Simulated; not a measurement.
Write the native input for the program that does the following.

```
Task                : single point
Functional          : LDA
Potentials or basis : built-in PAW
Cutoff              : 420 eV
Density cutoff      : 1680 eV
k mesh              : 11 × 11 × 6
Occupations         : cold, width 0.01 eV
Spin                : collinear spin, ferromagnetic start
Starting moments    : [1.0, 0.0, 0.0] μB
Hubbard terms       : Ni d U = 4.5 eV
Hubbard projectors  : ortho-atomic (the default)
Double counting     : fll (the default)
```

The system is NiO2.

```
CELL_PARAMETERS angstrom
2.79878 0.00000 0.00000
-1.39939 2.42382 0.00000
0.00000 0.00000 4.61827
ATOMIC_POSITIONS crystal
Ni 0.00000 0.00000 0.50000
O 0.33333 0.66667 0.29396
O 0.66667 0.33333 0.70604
```

The cell comes from a database or a generator and needn't be the stable form of this composition.

One way to write it, as run:

input.yaml

```yaml
crystal:
  lattice:
    - [2.798781865, 0.0, 0.0]
    - [-1.3993909325, 2.4238161948, 0.0]
    - [0.0, 0.0, 4.618273]
  atoms:
    - { symbol: Ni, position: [0.0, 0.0, 0.5], spin: 1.0 }
    - { symbol: O, position: [0.3333333333, 0.6666666667, 0.293961] }
    - { symbol: O, position: [0.6666666667, 0.3333333333, 0.706039] }
hamiltonian:
  xc: lda
  pseudopotentials: { kind: paw }
  hubbard: { sites: [{ species: Ni, l: d, u_eff: 4.5 }] }
magnetization:
  spin_polarized: true
kpoints:
  mp_grid: { grid: [11, 11, 6] }
scf:
  occupations: { method: cold, width: 0.01 }
  initial_density: { chi_scale: 0.3 }
output:
  forces: true
  stress: true
  eigenvalues: true
basis:
  ecutrho_ratio: 4
```

Potentials or basis: built-in PAW.

Launch:

```bash
$ dft run input.yaml --threads 2 --pin off --max-ram 5120MiB --backend cpu --events-out ev --progress --plain --runs-dir out
```

It gave:

| Quantity | Value |
| --- | --- |
| Pressure | -10.7 GPa |
| Largest force | 0.719 eV/Å |
| Band gap on the k mesh | 1.31 eV, indirect (least direct gap 1.51 eV) |
| Net moment | 0.00 μB per cell |
| Absolute moment | 0.00 μB per cell |

Caveat: the magnetic or orbital state may not be the lowest; odd divisions of the mesh miss points on the zone boundary, where band edges often lie, so the gap on the mesh can be too wide; the pressure holds a Pulay correction of +1.2 GPa for the finite cutoff; the PAW data sets come from PBE, with cores solved anew for the run's functional, which leaves a small shift of forces and pressure; the starting moments weren't kept.

It took 7.1 s on 2 threads of Arm Neoverse V2, with other jobs on the host, peak memory 0.4 GiB.
